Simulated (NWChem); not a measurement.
## Lowest excitation of trans-dichloroethylene (C2H2Cl2)

```xyz
6

Cl    -2.1351    -0.3540     0.0000
C     -0.5566     0.3678     0.0000
C      0.5566    -0.3678     0.0000
Cl     2.1351     0.3540     0.0000
H     -0.5510     1.4596     0.0000
H      0.5510    -1.4596     0.0000
```
Charge 0, spin multiplicity 1.

Program: NWChem. All single points use one geometry, from B3LYP/def2-SVP, a minimum by its harmonic frequencies.

Basis set: def2-SVP.

The correlated methods keep 12 core orbitals frozen. B3LYP has NWChem's definition, with VWN1-RPA local correlation. No row is a measurement; the coupled-cluster row has its own basis-set and correlation limits.

Problem. For the lowest vertical singlet excitation energy, CIS gives 7.25 eV and TD-PBE gives 5.83 eV. What do TD-B3LYP, TDA-CAM-B3LYP, EOM-CCSD give?

Solution. TD-B3LYP: 6.14 eV; TDA-CAM-B3LYP: 6.47 eV; EOM-CCSD: 6.87 eV.
